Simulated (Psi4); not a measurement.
# SnCl2 (SMILES [Cl][Sn][Cl]) at HF/3-21G

Aim: the vertical ionisation energy of SnCl2 at HF/3-21G, from 2 runs. 

Program for the calculation: Psi4 1.11.

1 further run of the same task is left out (set aside as unsound or not needed).

**1. Starting point**

The species is SnCl2 (3 atoms), meant as a singlet with charge 0. SMILES: `[Cl][Sn][Cl]`. The shape is that of a PBE0-D4/def2-TZVP optimisation.

Bond lengths: Cl1–Sn2 2.363 Å, Sn2–Cl3 2.363 Å. Angles: Cl1–Sn2–Cl3 98.4°.

**2. The energy at HF/3-21G**

cl2sn.xyz reads:

```xyz
3
Cl2Sn
Cl     1.154200     1.220700     0.756000
Sn    -0.796900     0.518900    -0.376600
Cl    -0.368200    -1.804500    -0.392600
```

cl2sn.py reads:

```python
import psi4

psi4.set_memory('1600 MB')
psi4.set_num_threads(1)
psi4.set_output_file('run.log', False)

with open('cl2sn.xyz') as f:
    atoms = ''.join(f.readlines()[2:])
mol = psi4.geometry('0 1\n' + atoms + 'symmetry c1\nno_reorient\nno_com')

psi4.set_options(dict(basis='3-21G', reference='rhf', puream=True, e_convergence=1e-09, d_convergence=1e-08, scf_type='pk'))

E, wfn = psi4.energy("hf", return_wfn=True)
psi4.oeprop(wfn, "DIPOLE", "WIBERG_LOWDIN_INDICES", "MULLIKEN_CHARGES", title="HF")
print('E =', round(E, 9))
```

The run is started by

```sh
$ python cl2sn.py
```

run.log:

```text
[...]
  Running in c1 symmetry.
[...]
  Nuclear repulsion =  423.522351631450306
[...]
  Multiplicity = 1
[...]
  Nalpha       = 42
  Nbeta        = 42
[...]
    Number of basis functions: 57
[...]
   @RHF iter   1: -6910.87858270282140   -3.65609e+00   7.81982e-03 DIIS/ADIIS
[...]
   @RHF iter  10: -6910.99840276711711   -2.72848e-12   1.97888e-09 DIIS
[...]
    Orbital Energies [Eh]
    ---------------------
    Doubly Occupied:
       1A   -1034.959970     2A   -156.303937     3A   -145.448851
       4A   -145.448668     5A   -145.448415     6A   -104.093437
       7A   -104.093335     8A    -31.612985     9A    -26.987587
      10A    -26.986382    11A    -26.985256    12A    -19.154363
      13A    -19.153924    14A    -19.152870    15A    -19.152190
      16A    -19.151537    17A    -10.487412    18A    -10.487061
      19A     -7.950201    20A     -7.950081    21A     -7.947289
      22A     -7.947244    23A     -7.947080    24A     -7.946797
      25A     -5.626989    26A     -4.009390    27A     -4.007269
      28A     -4.003444    29A     -1.495930    30A     -1.493548
      31A     -1.492870    32A     -1.489500    33A     -1.485749
      34A     -1.092567    35A     -1.070747    36A     -0.622353
[...]
  @RHF Final Energy: -6910.99840276711711
   => Energetics <=
    Nuclear Repulsion Energy =            423.5223516314503058
    One-Electron Energy =              -10382.1649138974262314
    Two-Electron Energy =                3047.6441594988582438
    Total Energy =                      -6910.9984027671171134
[...]
 Multipole Moments:
 ------------------------------------------------------------------------------------
     Multipole            Electronic (a.u.)      Nuclear  (a.u.)        Total (a.u.)
 ------------------------------------------------------------------------------------
 L = 1.  Multiply by 2.5417464519 to convert [e a0] to [Debye]
 Dipole X            :         48.6471559          -50.0456170           -1.3984611
 Dipole Y            :        -29.3212050           30.2741684            0.9529635
 Dipole Z            :         23.2530415          -23.9091929           -0.6561514
 Magnitude           :                                                    1.8150393
[...]
  Mulliken Charges: (a.u.)
   Center  Symbol    Alpha    Beta     Spin     Total
       1    CL     8.78553  8.78553  0.00000 -0.57106
       2    SN    24.42894 24.42894  0.00000  1.14213
       3    CL     8.78553  8.78553  0.00000 -0.57107
   Total alpha = 42.00000, Total beta = 42.00000, Total charge =  0.00000
  Wiberg Bond Indices using Orthogonal Lowdin Orbitals:
[...]
```

Standard output:

```text
E = -6910.998402767
```

Wall time 1.4 s (1 thread of Intel Xeon 6975P-C (Granite Rapids), shared host); peak memory 0.2 GiB.

**3. The doublet cation: energy and gradient at UHF/3-21G**

job.dat reads:

```
memory 1600 MB

molecule {
  1 2
  Cl     1.154200     1.220700     0.756000
  Sn    -0.796900     0.518900    -0.376600
  Cl    -0.368200    -1.804500    -0.392600
  units angstrom
  symmetry c1
}

set globals {
  reference     uhf
  puream        true
  e_convergence 1e-09
  d_convergence 1e-08
  scf_type      pk
  maxiter       200
}

e_tot = gradient('scf/3-21G')
print_variables()
```

The run is started by

```sh
$ psi4 -i job.dat -o job.out -n 1
```

job.out:

```text
[...]
  Running in c1 symmetry.
[...]
  Nuclear repulsion =  423.522351631450306
[...]
  Multiplicity = 2
[...]
  Nalpha       = 42
  Nbeta        = 41
[...]
    Number of basis functions: 57
[...]
   @UHF iter   1: -6910.55351672393408   -3.33103e+00   7.30158e-03 ADIIS/DIIS
[...]
   @UHF iter  13: -6910.64358866057501   -9.09495e-12   8.71016e-09 DIIS
[...]
   @S^2 Observed:                7.838549851E-01
[...]
    Orbital Energies [Eh]
    ---------------------
    Alpha Occupied:
       1A   -1035.238394     2A   -156.581348     3A   -145.726612
       4A   -145.726396     5A   -145.725715     6A   -104.333559
       7A   -104.333457     8A    -31.889122     9A    -27.264005
      10A    -27.262978    11A    -27.261079    12A    -19.430643
      13A    -19.430052    14A    -19.429314    15A    -19.428135
      16A    -19.427661    17A    -10.725740    18A    -10.725391
      19A     -8.194264    20A     -8.194183    21A     -8.183705
      22A     -8.183592    23A     -8.183547    24A     -8.183387
      25A     -5.900383    26A     -4.281482    27A     -4.280847
      28A     -4.277248    29A     -1.765988    30A     -1.765289
      31A     -1.763632    32A     -1.761965    33A     -1.759179
      34A     -1.327575    35A     -1.306332    36A     -0.865691
[...]
  @UHF Final Energy: -6910.64358866057501
   => Energetics <=
    Nuclear Repulsion Energy =            423.5223516314503058
    One-Electron Energy =              -10360.8110416012823407
    Two-Electron Energy =                3026.6451013092564608
    Total Energy =                      -6910.6435886605750056
  UHF NO Occupations:
  HONO-2 :   40  A 1.9920537
  HONO-1 :   41  A 1.9911294
[...]
 Multipole Moments:
 ------------------------------------------------------------------------------------
     Multipole            Electronic (a.u.)      Nuclear  (a.u.)        Total (a.u.)
 ------------------------------------------------------------------------------------
 L = 1.  Multiply by 2.5417464519 to convert [e a0] to [Debye]
 Dipole X            :         -9.3326007            7.5729896           -1.7596111
 Dipole Y            :          5.7921418           -4.7000781            1.0920638
 Dipole Z            :         -0.0000000           -0.0000000           -0.0000000
 Magnitude           :                                                    2.0709501
[...]
  -Total Gradient:
     Atom            X                  Y                   Z
    ------   -----------------  -----------------  -----------------
       1       -0.005281861791    -0.011655417640    -0.000000000000
       2       -0.002818997876     0.001755181720    -0.000000000000
       3        0.008100859543     0.009900235624     0.000000000000
[...]
```

Run time: 2.1 s. Hardware: 1 thread of Intel Xeon 6975P-C (Granite Rapids), shared host; peak memory 0.2 GiB.

**4. Outcome**

At HF/3-21G:

| quantity | value |
| --- | --- |
| singlet SnCl2: total energy | -6910.99840 Eh |
| singlet SnCl2: dipole moment | 4.61 D |
| singlet SnCl2: HOMO energy | -10.27 eV |
| singlet SnCl2: LUMO energy | -0.88 eV |
| singlet SnCl2: HOMO–LUMO gap | 9.39 eV |
| doublet cation: total energy | -6910.64359 Eh |
| doublet cation: HOMO energy (highest over α and β) | -17.58 eV |
| doublet cation: LUMO energy (lowest over α and β) | -9.04 eV |
| doublet cation: ⟨S²⟩ | 0.784 |
| doublet cation: largest force on an atom | 0.658 eV/Å |
| vertical ionisation energy (to the doublet cation) | 9.655 eV |

**Reading.** The vertical ionisation energy comes to 9.65 eV (932 kJ/mol). −ε(HOMO) before ionisation, 10.27 eV, is 0.62 eV above this ionisation energy. Relativity is left out (singlet SnCl2) although the molecule holds a heavy atom. Relativity is left out (doublet cation) although the molecule holds a heavy atom.
